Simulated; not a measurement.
**Sc3Ru: a trial structure relaxed**

The task: take a trial cell of Sc3Ru to zero force and stress.

Program: an electronic-structure code. Level of theory: DFT PBE, scalar-relativistic, plane waves, PAW. These are calculated values, not measurements.

### 1 Starting point

Symmetry: P4/mmm, No. 123, tetragonal system. Conventional cell: a = 4.728 Å, b = 4.728 Å, c = 3.261 Å, α = 90.00°, β = 90.00°, γ = 90.00°. Sc (site symmetry mmm) is surrounded by 2 Ru at 2.36 Å. Sc (site symmetry 4/mmm) is surrounded by 10 Sc at 2.87 to 3.26 Å. Ru (site symmetry 4/mmm) is surrounded by 4 Sc at 2.36 Å.

Structure file:

```
Sc Ru
1.0
     4.72760    0.00000    0.00000
     0.00000    4.72760    0.00000
     0.00000    0.00000    3.26070
Sc Ru
3 1
Direct
  0.50000 0.00000 0.50000
  0.00000 0.50000 0.50000
  0.50000 0.50000 0.00000
  0.00000 0.00000 0.50000
```

The cell is invented: random cell by space group and Wyckoff sites (P4/mmm, No. 123). Lengths come from tabulated atomic sizes and are only a guess.

### 2 A first look at the guess

input.yaml

```yaml
crystal:
  lattice:
    - [4.72759844, 0.0, 0.0]
    - [0.0, 4.72759844, 0.0]
    - [0.0, 0.0, 3.26070342]
  atoms:
    - { symbol: Sc, position: [0.5, 0.0, 0.5] }
    - { symbol: Sc, position: [0.0, 0.5, 0.5] }
    - { symbol: Sc, position: [0.5, 0.5, 0.0] }
    - { symbol: Ru, position: [0.0, 0.0, 0.5] }
basis:
  ecutwfc: 420
kpoints:
  mp_grid: { grid: [4, 4, 6] }
hamiltonian:
  xc: pbe
scf:
  occupations: { method: gaussian, width: 0.1 }
  lower_state_search: "off"
output:
  forces: true
  stress: true
  eigenvalues: true
```

On the command line:

```bash
> dft run input.yaml --threads 1 --pin off --max-ram 2560MiB --backend cpu --events-out ev --progress --plain --runs-dir out
```

Standard output, cut to the lines that bear on the results:

```text
[...]
SCF converged after 7 iterations
Free energy (F): -12284.145588 eV
[...]
E sigma→0 (E₀):  -12284.135449 eV
Entropy (-TS):   -0.020279 eV (-5.070 meV/atom)
Fermi energy:    14.130612 eV
[...]
--- Forces (eV/Å), atoms counted from 1 ---
  atom   1  Sc     0.00000000    -0.00000000     0.00000000
  atom   2  Sc     0.00000000     0.00000000     0.00000000
  atom   3  Sc     0.00000000     0.00000000     0.00000000
  atom   4  Ru    -0.00000000     0.00000000     0.00000000
[...]
--- Stress (GPa, compression-positive) ---
       24.184794       0.000000       0.000000
        0.000000      24.184794       0.000000
        0.000000       0.000000      10.144321
  P = ⅓ Tr σ = 19.5046 GPa (195.046 kbar)
--- Band table (eV; the first three rows and the last of 24) ---
[...]
```

Run time: 4.4 s. Hardware: 1 thread of Intel Xeon at 2.70GHz, shared host; peak memory 0.38 GiB.

The probe gives pressure 19.5 GPa, largest force 0.00 eV/Å, gap on this mesh none (metal). A guess like this is first relaxed loosely on the coarse mesh.

### 3 A loose first relaxation

input.yaml: that of step 2 with these lines changed.

```diff
@@ -23 +23,6 @@
   eigenvalues: true
+relax:
+  adjacent_minimum: "off"
+  f_tol: 0.04
+  max_steps: 70
+  cell: { stress_tol: 0.4 }
```

On the command line:

```bash
> dft run input.yaml --threads 1 --pin off --max-ram 2560MiB --backend cpu --events-out ev --progress --plain --runs-dir out
```

Standard output:

```text
Warning: RAYON_NUM_THREADS=1 ignored (pool sized by the plan → 1); use --threads N
Engine: dft, x86_64-unknown-linux-gnu
Pseudopotentials: kind: paw
Pseudopotential: Sc, paw, valence charge 11, recommended cutoff 420 eV (normal), Sc.paw
Pseudopotential: Ru, paw, valence charge 16, recommended cutoff 420 eV (normal), Ru.paw
Functional definition: PBE
  parameter kappa = 0.804
  parameter beta = 0.06672455060314922
  exchange = pbe_x(kappa = kappa, mu = beta*pi^2/3)
  correlation = pbe_c(beta = beta)
Crystal: 4 atoms, lattice volume = 72.877 Å³
Basis set: ecut = 420 eV, 1427 PW (Γ), exchange–correlation on 64×64×48 points (8 copies of the dense FFT grid, shifted against one another)
Bands: 30, of which v1, the nominal top of the filled ones, is band 25 counted from 1 (24 counted from 0)
Symmetry: 16 space group operations
Space group: P4/mmm (ITA 123), of the structure as read, at distance tolerance 4.2e-5 Å
k-points: 24 of 96
Non-local potential: Sc, projectors of the file, l = 0: 3, l = 1: 2, l = 2: 3, l = 3: 1
Non-local potential: Ru, projectors of the file, l = 0: 3, l = 1: 2, l = 2: 2, l = 3: 1
PAW form: soft (Blöchl's): semilocal exchange-correlation on the pseudo side does not see the compensation charge
PAW one-centre angular grid: Sc, 590 points (default); XC on 64 Gauss nodes
PAW one-centre angular grid: Ru, 590 points (default); XC on 64 Gauss nodes
Initial density: superposition of atomic densities (neutral atoms: chi_scale 0, normalization atom), corrected by the library's trained network
Initial wavefunctions: pseudopotential atomic-orbital guess
Functional: x = pbe(κ = 0.804, μ = 0.2195149727645171), c = pbe(β = 0.06672455060314922)
SCF iter   1: F=—  HF=-12284.190754 eV  |F-HF|=—  |Δ(HF+E_count)|=         —  Δρ=1.91e-2  dr2=3.72e-1  ethr=1.77e-3  ⟨swp⟩=3.8  Hψ=2335  notcnv=0
preconditioner: auto → Kerker (q_TF=auto, 2.554 Å⁻¹)  [metal: Δε(μ)=0.019 eV  Ē_g=3.398 eV  σ=0.100 eV  W_gap=0.11  n_scr=18 (ndim 8)  ℏωp=17.9 eV  f_vac=0.000  D(μ)=3.94/eV (n_scr^D=38)]
SCF iter   2: F=—  HF=-12284.151901 eV  |F-HF|=—  |Δ(HF+E_count)|=   3.89e-2  Δρ=6.89e-3  dr2=4.30e-2  ethr=7.59e-4  ⟨swp⟩=1.2  Hψ=917  notcnv=0
SCF iter   3: F=—  HF=-12284.146031 eV  |F-HF|=—  |Δ(HF+E_count)|=   5.87e-3  Δρ=1.84e-3  dr2=2.66e-3  ethr=8.78e-5  ⟨swp⟩=2.0  Hψ=807  notcnv=0
SCF iter   4: F=—  HF=-12284.145639 eV  |F-HF|=—  |Δ(HF+E_count)|=   3.92e-4  Δρ=3.72e-4  dr2=1.48e-4  ethr=5.42e-6  ⟨swp⟩=2.4  Hψ=1022  notcnv=0
SCF iter   5: F=—  HF=-12284.145617 eV  |F-HF|=—  |Δ(HF+E_count)|=   2.27e-5  Δρ=8.88e-5  dr2=7.47e-6  ethr=3.03e-7  ⟨swp⟩=2.0  Hψ=937  notcnv=0
SCF iter   6: F=—  HF=-12284.145588 eV  |F-HF|=—  |Δ(HF+E_count)|=   2.82e-5  Δρ=3.01e-5  dr2=1.19e-6  ethr=1.52e-8  ⟨swp⟩=2.0  Hψ=1138  notcnv=0
SCF iter   7: F=-12284.145588 eV  HF=-12284.145588 eV  |F-HF|=1.25e-8  |Δ(HF+E_count)|=   3.71e-8  Δρ=5.85e-6  dr2=2.86e-8  ethr=2.04e-10  ⟨swp⟩=4.8  Hψ=2878  notcnv=0
SCF 1 converged in 7 iterations: F = -12284.145588 eV  dr2 = 2.86e-8
relax step   1: F+E_penalty+E_count = -12284.14558837 eV  Δ(F+E_penalty+E_count) = +0.000e0 eV  max|allowed force component| = 1.325e-28 eV/Å  Δτ_max = 0.0000 Å  P = +19.505 GPa  Ω = 72.877 Å³  (7 SCF iters, dr2 threshold 1.00e-7 eV, accepted)
Crystal: 4 atoms, lattice volume = 83.441 Å³
Basis set: ecut = 420 eV, 1623 PW (Γ), exchange–correlation on 64×64×48 points (8 copies of the dense FFT grid, shifted against one another)
Initial density: handed on by an earlier stage of this run
Initial wavefunctions: those handed on with the density
SCF iter   1: F=—  HF=-12285.122406 eV  |F-HF|=—  |Δ(HF+E_count)|=         —  Δρ=3.17e-2  dr2=2.25e0  ethr=3.10e-3  ⟨swp⟩=7.0  Hψ=2814  notcnv=0
preconditioner: auto → Kerker (q_TF=auto, 2.497 Å⁻¹)  [metal: Δε(μ)=0.035 eV  Ē_g=3.158 eV  σ=0.100 eV  W_gap=0.19  n_scr=18 (ndim 8)  ℏωp=16.8 eV  f_vac=0.000  D(μ)=3.54/eV (n_scr^D=30)]
SCF iter   2: F=—  HF=-12284.939770 eV  |F-HF|=—  |Δ(HF+E_count)|=   1.83e-1  Δρ=9.76e-3  dr2=2.95e-1  ethr=3.10e-3  ⟨swp⟩=2.0  Hψ=1012  notcnv=0  defer=12
SCF iter   3: F=—  HF=-12284.908945 eV  |F-HF|=—  |Δ(HF+E_count)|=   3.08e-2  Δρ=2.92e-3  dr2=1.53e-2  ethr=6.02e-4  ⟨swp⟩=2.0  Hψ=890  notcnv=0  defer=12
SCF iter   4: F=—  HF=-12284.905072 eV  |F-HF|=—  |Δ(HF+E_count)|=   3.87e-3  Δρ=8.64e-4  dr2=1.77e-3  ethr=3.13e-5  ⟨swp⟩=2.0  Hψ=1282  notcnv=0  defer=12
SCF iter   5: F=—  HF=-12284.904760 eV  |F-HF|=—  |Δ(HF+E_count)|=   3.12e-4  Δρ=3.28e-4  dr2=1.65e-4  ethr=3.62e-6  ⟨swp⟩=2.0  Hψ=881  notcnv=0  defer=12
SCF iter   6: F=—  HF=-12284.904917 eV  |F-HF|=—  |Δ(HF+E_count)|=   1.58e-4  Δρ=7.33e-5  dr2=6.24e-6  ethr=3.37e-7  ⟨swp⟩=2.0  Hψ=874  notcnv=0  defer=12
SCF iter   7: F=—  HF=-12284.904917 eV  |F-HF|=—  |Δ(HF+E_count)|=   2.12e-7  Δρ=2.48e-5  dr2=7.99e-7  ethr=1.27e-8  ⟨swp⟩=2.0  Hψ=901  notcnv=0  defer=12
SCF iter   8: F=-12284.904917 eV  HF=-12284.904917 eV  |F-HF|=3.49e-8  |Δ(HF+E_count)|=   9.66e-9  Δρ=6.55e-6  dr2=4.93e-8  ethr=8.16e-10  ⟨swp⟩=7.2  Hψ=2647  notcnv=0
SCF 2 converged in 8 iterations: F = -12284.904917 eV  dr2 = 4.93e-8
relax step   2: F+E_penalty+E_count = -12284.90491687 eV  Δ(F+E_penalty+E_count) = -7.593e-1 eV  max|allowed force component| = 2.367e-29 eV/Å  Δτ_max = 0.0000 Å  P = +4.422 GPa  Ω = 83.441 Å³  energy of the carried Pulay correction = -2.719e-3 eV  (8 SCF iters, dr2 threshold 4.00e-7 eV, accepted)
Crystal: 4 atoms, lattice volume = 86.536 Å³
Basis set: ecut = 420 eV, 1679 PW (Γ), exchange–correlation on 64×64×48 points (8 copies of the dense FFT grid, shifted against one another)
iter 1 solved again at ethr=2.85e-4 eV; its pass at ethr=3.10e-3 eV (dr2=1.40e-1 eV) is discarded
SCF iter   1: F=—  HF=-12284.986120 eV  |F-HF|=—  |Δ(HF+E_count)|=         —  Δρ=7.91e-3  dr2=1.42e-1  ethr=2.85e-4  ⟨swp⟩=1.0  Hψ=3988  notcnv=0
preconditioner: auto → Kerker (q_TF=auto, 2.482 Å⁻¹)  [metal: Δε(μ)=0.069 eV  Ē_g=2.843 eV  σ=0.100 eV  W_gap=0.37  n_scr=18 (ndim 8)  ℏωp=16.5 eV  f_vac=0.000  D(μ)=3.60/eV (n_scr^D=30)]
SCF iter   2: F=—  HF=-12284.976195 eV  |F-HF|=—  |Δ(HF+E_count)|=   9.92e-3  Δρ=2.63e-3  dr2=1.95e-2  ethr=2.85e-4  ⟨swp⟩=1.5  Hψ=744  notcnv=0
SCF iter   3: F=—  HF=-12284.974082 eV  |F-HF|=—  |Δ(HF+E_count)|=   2.11e-3  Δρ=7.41e-4  dr2=1.38e-3  ethr=3.98e-5  ⟨swp⟩=1.7  Hψ=767  notcnv=0
SCF iter   4: F=—  HF=-12284.973772 eV  |F-HF|=—  |Δ(HF+E_count)|=   3.10e-4  Δρ=2.52e-4  dr2=9.65e-5  ethr=2.82e-6  ⟨swp⟩=2.0  Hψ=1104  notcnv=0
SCF iter   5: F=—  HF=-12284.974026 eV  |F-HF|=—  |Δ(HF+E_count)|=   2.54e-4  Δρ=6.98e-5  dr2=6.05e-6  ethr=1.97e-7  ⟨swp⟩=2.0  Hψ=1108  notcnv=0
SCF iter   6: F=-12284.974025 eV  HF=-12284.974025 eV  |F-HF|=3.95e-8  |Δ(HF+E_count)|=   9.47e-7  Δρ=1.56e-5  dr2=1.72e-7  ethr=8.16e-10  ⟨swp⟩=4.1  Hψ=3145  notcnv=0
SCF 3 converged in 6 iterations: F = -12284.974025 eV  dr2 = 1.72e-7
relax step   3: F+E_penalty+E_count = -12284.97402496 eV  Δ(F+E_penalty+E_count) = -6.911e-2 eV  max|allowed force component| = 3.353e-30 eV/Å  Δτ_max = 0.0000 Å  P = +0.960 GPa  Ω = 86.536 Å³  energy of the carried Pulay correction = -3.491e-3 eV  (6 SCF iters, dr2 threshold 4.00e-7 eV, accepted)
Crystal: 4 atoms, lattice volume = 87.391 Å³
Basis set: ecut = 420 eV, 1691 PW (Γ), exchange–correlation on 64×64×48 points (8 copies of the dense FFT grid, shifted against one another)
iter 1 solved again at ethr=1.92e-5 eV; its pass at ethr=3.10e-3 eV (dr2=9.39e-3 eV) is discarded
SCF iter   1: F=—  HF=-12284.978537 eV  |F-HF|=—  |Δ(HF+E_count)|=         —  Δρ=2.09e-3  dr2=9.91e-3  ethr=1.92e-5  ⟨swp⟩=1.0  Hψ=3700  notcnv=0
preconditioner: auto → Kerker (q_TF=auto, 2.477 Å⁻¹)  [metal: Δε(μ)=0.049 eV  Ē_g=2.774 eV  σ=0.100 eV  W_gap=0.26  n_scr=22 (ndim 8)  ℏωp=16.4 eV  f_vac=0.000  D(μ)=3.90/eV (n_scr^D=38)]
SCF iter   2: F=—  HF=-12284.977866 eV  |F-HF|=—  |Δ(HF+E_count)|=   6.71e-4  Δρ=7.21e-4  dr2=1.41e-3  ethr=1.92e-5  ⟨swp⟩=1.5  Hψ=744  notcnv=0
SCF iter   3: F=—  HF=-12284.977709 eV  |F-HF|=—  |Δ(HF+E_count)|=   1.57e-4  Δρ=2.08e-4  dr2=1.09e-4  ethr=2.88e-6  ⟨swp⟩=1.6  Hψ=758  notcnv=0
SCF iter   4: F=—  HF=-12284.977989 eV  |F-HF|=—  |Δ(HF+E_count)|=   2.80e-4  Δρ=7.49e-5  dr2=8.21e-6  ethr=2.22e-7  ⟨swp⟩=2.0  Hψ=997  notcnv=0
SCF iter   5: F=—  HF=-12284.977987 eV  |F-HF|=—  |Δ(HF+E_count)|=   1.67e-6  Δρ=1.90e-5  dr2=4.22e-7  ethr=1.68e-8  ⟨swp⟩=2.0  Hψ=1207  notcnv=0
SCF iter   6: F=-12284.977987 eV  HF=-12284.977987 eV  |F-HF|=9.09e-11  |Δ(HF+E_count)|=   6.02e-8  Δρ=4.36e-6  dr2=1.65e-8  ethr=8.16e-10  ⟨swp⟩=4.8  Hψ=2380  notcnv=0
SCF 4 converged in 6 iterations: F = -12284.977987 eV  dr2 = 1.65e-8
relax step   4: F+E_penalty+E_count = -12284.97798680 eV  Δ(F+E_penalty+E_count) = -3.962e-3 eV  max|allowed force component| = 2.608e-28 eV/Å  Δτ_max = 0.0000 Å  P = +0.079 GPa  Ω = 87.391 Å³  energy of the carried Pulay correction = -3.702e-3 eV  (6 SCF iters, dr2 threshold 4.00e-7 eV, accepted)
Basis set: ecut = 420 eV, 1691 PW (Γ), exchange–correlation on 72×72×48 points (8 copies of the dense FFT grid, shifted against one another)
Initial wavefunctions: pseudopotential atomic-orbital guess (no wavefunctions were taken with the density)
iter 1 solved again at ethr=1.50e-7 eV; its pass at ethr=3.10e-3 eV (dr2=7.36e-5 eV) is discarded
SCF iter   1: F=—  HF=-12284.981030 eV  |F-HF|=—  |Δ(HF+E_count)|=         —  Δρ=5.03e-4  dr2=1.32e-5  ethr=1.50e-7  ⟨swp⟩=3.0  Hψ=4199  notcnv=0
preconditioner: auto → Kerker (q_TF=auto, 2.477 Å⁻¹)  [metal: Δε(μ)=0.039 eV  Ē_g=2.763 eV  σ=0.100 eV  W_gap=0.21  n_scr=22 (ndim 8)  ℏωp=16.4 eV  f_vac=0.000  D(μ)=3.98/eV (n_scr^D=38)]
SCF iter   2: F=—  HF=-12284.981246 eV  |F-HF|=—  |Δ(HF+E_count)|=   2.16e-4  Δρ=2.58e-4  dr2=3.29e-6  ethr=2.68e-8  ⟨swp⟩=1.2  Hψ=732  notcnv=0
SCF iter   3: F=—  HF=-12284.981380 eV  |F-HF|=—  |Δ(HF+E_count)|=   1.33e-4  Δρ=2.85e-5  dr2=1.01e-7  ethr=6.72e-9  ⟨swp⟩=2.3  Hψ=1100  notcnv=0
iter 4 did not close the SCF: its close was put off for the readings that it lacked (scf_convergence_deferred on its scf_iter line)
SCF iter   4: F=-12284.981381 eV  HF=-12284.981381 eV  |F-HF|=3.36e-9  |Δ(HF+E_count)|=   1.10e-6  Δρ=2.35e-6  dr2=1.84e-9  ethr=2.06e-10  ⟨swp⟩=2.0  Hψ=1067  notcnv=0
iter 5 did not close the SCF: its close was put off for the readings that it lacked (scf_convergence_deferred on its scf_iter line)
SCF iter   5: F=-12284.981381 eV  HF=-12284.981381 eV  |F-HF|=4.26e-10  |Δ(HF+E_count)|=   2.98e-9  Δρ=7.78e-7  dr2=4.71e-10  ethr=3.76e-12  ⟨swp⟩=2.0  Hψ=1252  notcnv=0
SCF iter   6: F=-12284.981381 eV  HF=-12284.981381 eV  |F-HF|=1.02e-10  |Δ(HF+E_count)|=  4.66e-10  Δρ=3.35e-7  dr2=7.04e-11  ethr=1.00e-12  ⟨swp⟩=2.0  Hψ=2115  notcnv=0
SCF 5 converged in 6 iterations: F = -12284.981381 eV  dr2 = 7.04e-11
relax step   5: F+E_penalty+E_count = -12284.98138088 eV  Δ(F+E_penalty+E_count) = -3.394e-3 eV  max|allowed force component| = 2.910e-28 eV/Å  Δτ_max = 0.0000 Å  P = +0.119 GPa  Ω = 87.391 Å³  stress off target by 1.72e-1 GPa  SCF on the basis re-selected at this cell (its energy is not comparable with the rows above)  (6 SCF iters)
basis re-selected at this cell: Δ(F+E_penalty+E_count) = -3.394e-3 eV, ΔP = +0.040 GPa vs the last step (what re-selecting the basis moved, of the pressure what is left beyond the Pulay correction that the steps carried, after the strain that the cell walked since its last selection, with what the two solves' SCF thresholds leave and, on support functions, any second-order correction that the steps lacked; it is no measure of the basis error at this ecutwfc). The dense FFT grid was sized anew with the basis: this SCF ran on 36×36×24 points, the steps before it on 32×32×24, so part of this shift can come from that change (see relax.cell in the input reference). This SCF's stress stands 1.72e-1 GPa from its target on what of the cell is left free (relax.cell.stress_tol is 4.00e-1 GPa) and its largest allowed force component is 2.91e-28 eV/Å (relax.f_tol is 4.00e-2 eV/Å): within both
SCF converged after 6 iterations
Free energy (F): -12284.981381 eV
Harris-Foulkes:  -12284.981381 eV  (|F-HF|=1.02e-10)
Internal energy: -12284.961461 eV  (E = F + TS)
E sigma→0 (E₀):  -12284.971421 eV
Entropy (-TS):   -0.019920 eV (-4.980 meV/atom)
Fermi energy:    11.335836 eV
--- Per-component energies (eV) ---
  E_band       = -668.333970
  E_kinetic    = 1303.247654
  E_local      = -4498.213527  (includes V_loc(G=0)·N_el)
  E_nonlocal   = 599.001395
  E_hartree    = 1564.157383
  E_xc         = -502.982997
  E_vxc        = -625.852189  (∫ρ·V_xc dr)
  E_paw        = -6330.359957  (= ΣΔE_a)
  E_vpaw       = -574.831867  (= ΣTr[D̂ρ^β])
  E_aug_tail   = -0.000153  (compensation charges beyond the density's cutoff)
  E_ewald      = -4419.811259
  E_smearing   = -0.019920  (= −TS)
  E_closure    = 0.000000  (closes the sum)
  Σ components = -12284.981381   (vs F -12284.981381, Δ=0.00e0)
--- Forces (eV/Å), atoms counted from 1 ---
  atom   1  Sc     0.00000000     0.00000000     0.00000000
  atom   2  Sc     0.00000000     0.00000000     0.00000000
  atom   3  Sc    -0.00000000    -0.00000000     0.00000000
  atom   4  Ru     0.00000000    -0.00000000     0.00000000
  max |Σ_I F_I| component: 1.11e-27 eV/Å
--- Stress (GPa, compression-positive) ---
        0.171798       0.000000       0.000000
        0.000000       0.171798       0.000000
        0.000000       0.000000       0.014213
  P = ⅓ Tr σ = 0.1193 GPa (1.193 kbar)
--- Band table (eV; the first three rows and the last of 24) ---
  k-point 0: bands = ["-60.4056", "-38.2404", "-37.8365", "-37.8360", "-30.5564", "-30.5564", "-30.3094", "-17.0700", "-17.0700", "-16.7642", "-16.4982", "-16.4482", "-16.4167", "-16.4167", "-16.3917", "-16.3917", "5.9956", "8.2876", "8.6612", "9.1227", "9.5679", "10.1194", "10.2946", "10.2946", "11.4455", "12.0749", "12.0749", "12.4391", "12.4391", "12.8683"]
  k-point 1: bands = ["-60.4050", "-38.2348", "-37.8357", "-37.8328", "-30.5554", "-30.5554", "-30.3205", "-17.0410", "-17.0410", "-16.7900", "-16.5361", "-16.5007", "-16.4355", "-16.4355", "-16.3925", "-16.3925", "6.4157", "8.4113", "8.7205", "9.3214", "9.7752", "9.7752", "9.8385", "10.5005", "11.8088", "12.0162", "12.0162", "12.5503", "12.5503", "12.8822"]
  k-point 2: bands = ["-60.4038", "-38.2236", "-37.8343", "-37.8263", "-30.5535", "-30.5535", "-30.3426", "-16.9744", "-16.9744", "-16.8369", "-16.6110", "-16.6087", "-16.4888", "-16.4888", "-16.3872", "-16.3872", "7.4893", "8.6838", "8.8139", "9.0839", "9.0839", "9.5261", "10.5189", "11.4111", "11.6968", "11.6968", "12.4319", "12.4319", "12.7040", "12.9056"]
  k-point 23: bands = ["-60.4031", "-38.2177", "-37.8353", "-37.8353", "-30.5282", "-30.5282", "-30.3533", "-17.0356", "-17.0356", "-17.0253", "-16.5516", "-16.5516", "-16.4954", "-16.4654", "-16.4203", "-16.3866", "9.3979", "9.3979", "9.6425", "9.7434", "9.8681", "9.8681", "9.9421", "10.4177", "10.7676", "11.2307", "12.8076", "12.8076", "13.1307", "13.3196"]
--- Relaxed structure (4 steps of the walk, 4 accepted, 1 SCFs on fresh bases) ---
  F+E_penalty+E_count = -12284.98138088 eV   max|allowed force component| = 2.910e-28 eV/Å   (the final SCF, on the basis selected at the relaxed cell)
  cell:  # Å, volume = 87.3915 Å³
    - [5.079984091922572, -3.051721859415035e-33, 0.0]
    - [-3.051721859415035e-33, 5.079984091922572, 0.0]
    - [0.0, 0.0, 3.386448466103673]
  atoms:
    - { symbol: Sc, position: [0.5, 8.12398248536875e-35, 0.5000000000000001] }
    - { symbol: Sc, position: [-2.604391815135697e-33, 0.5, 0.5000000000000001] }
    - { symbol: Sc, position: [0.5, 0.5, 0.0] }
    - { symbol: Ru, position: [2.606481677492674e-33, 4.074622415526068e-34, 0.5000000000000001] }
```

It took 17 s on 1 thread of Intel Xeon at 2.70GHz, shared host; peak memory 0.41 GiB.

The steps of the relaxation:

| step | E - E(step 1) (eV/cell) | largest force component (eV/Å) | pressure (GPa) | volume (Å³) |
| --- | --- | --- | --- | --- |
| 1 | 0.0000 | 0.0000 | 19.50 | 72.88 |
| 2 | -0.7593 | 0.0000 | 4.42 | 83.44 |
| 3 | -0.8284 | 0.0000 | 0.96 | 86.54 |
| 4 | -0.8324 | 0.0000 | 0.08 | 87.39 |
| 5 | -0.8358 | 0.0000 | 0.12 | 87.39 |

Step 1 is the start. Step 5 repeats the geometry before it on a plane-wave basis chosen anew for that cell, so its energy need not be comparable with the rows above.

|  | before | after | change |
| --- | --- | --- | --- |
| a (Å) | 4.728 | 5.080 | +7.5 % |
| b (Å) | 4.728 | 5.080 | +7.5 % |
| c (Å) | 3.261 | 3.386 | +3.9 % |
| volume (Å³/atom) | 18.22 | 21.85 | +19.9 % |
| shortest distance (Å) | 2.364 | 2.540 | +7.5 % |
| space group (0.01 Å) | P4/mmm | P4/mmm | same |

The run keeps the 16 symmetry operations of the start, so it could not have lowered the symmetry.

### 4 Spin check on a coarse mesh

input.yaml

```yaml
crystal:
  lattice:
    - [5.0799840919, 0.0, 0.0]
    - [0.0, 5.0799840919, 0.0]
    - [0.0, 0.0, 3.3864484661]
  atoms:
    - { symbol: Sc, position: [0.5, 0.0, 0.5], spin: 1.0 }
    - { symbol: Sc, position: [0.0, 0.5, 0.5], spin: 1.0 }
    - { symbol: Sc, position: [0.5, 0.5, 0.0], spin: 1.0 }
    - { symbol: Ru, position: [0.0, 0.0, 0.5], spin: 1.0 }
basis:
  ecutwfc: 420
kpoints:
  mp_grid: { grid: [4, 4, 6] }
hamiltonian:
  xc: pbe
scf:
  occupations: { method: gaussian, width: 0.1 }
  lower_state_search: "off"
output:
  forces: true
  stress: true
  eigenvalues: true
  populations: true
magnetization:
  spin_polarized: true
```

On the command line:

```bash
> dft run input.yaml --threads 1 --pin off --max-ram 2560MiB --backend cpu --events-out ev --progress --plain --runs-dir out
```

Standard output, cut to the lines that bear on the results:

```text
[...]
SCF converged after 20 iterations
Magnetization: 0.0001 μB (24.5001 up, 24.4999 down)
Absolute magnetization: 0.0002 μB (∫|ρ↑−ρ↓|, with the PAW one-centre terms)
Spin contamination: 0.0000 ħ² per cell (⟨S²⟩ above its minimum at these occupations)
Per-site moments (μB) at R_I (Å): [(1.7646374500755595e-5, 1.0477467189543752), (1.764637450081865e-5, 1.0477467189543752), (5.423835175942962e-5, 1.2592110898109903), (-4.245976385907331e-6, 1.0477467189543752)]
Free energy (F): -12284.981381 eV
[...]
E sigma→0 (E₀):  -12284.971421 eV
Entropy (-TS):   -0.019920 eV (-4.980 meV/atom)
Fermi energy:    11.335833 eV
[...]
--- Forces (eV/Å), atoms counted from 1 ---
  atom   1  Sc    -0.00000000     0.00000000     0.00000000
  atom   2  Sc     0.00000000    -0.00000000     0.00000000
  atom   3  Sc     0.00000000    -0.00000000     0.00000000
  atom   4  Ru    -0.00000000     0.00000000     0.00000000
[...]
--- Stress (GPa, compression-positive) ---
        0.171803       0.000000       0.000000
        0.000000       0.171803       0.000000
        0.000000       0.000000       0.014150
  P = ⅓ Tr σ = 0.1193 GPa (1.193 kbar)
--- Band table (eV; the first three rows and the last of 48) ---
[...]
--- Löwdin populations: 4 sites ---
  site symbol       q [e]    m [muB]
     0     Sc     10.7600     0.0000
     1     Sc     10.7600     0.0000
     2     Sc     10.7826     0.0001
     3     Ru     16.3588    -0.0000
  spilling = 0.006912 (of n_electrons = 49.000000)
```

It took 15 s on 1 thread of Intel Xeon at 2.70GHz, shared host; peak memory 0.45 GiB.

Site by site:

```csv
atom,Löwdin electrons
Sc1,10.76
Sc2,10.76
Sc3,10.78
Ru4,16.36
```

The Löwdin counts miss 0.34 of the 49 electrons, which the atomic orbitals do not span, so they are no charges.

The same cell is solved with trial moments on Ru and Sc. The largest site moment that stays is 0.00 μB and the cell's total 0.00 μB. The workflow keeps spin only above 0.25 μB on a site, so the next run goes without spin.

(Part 1 of 2 ends here.)
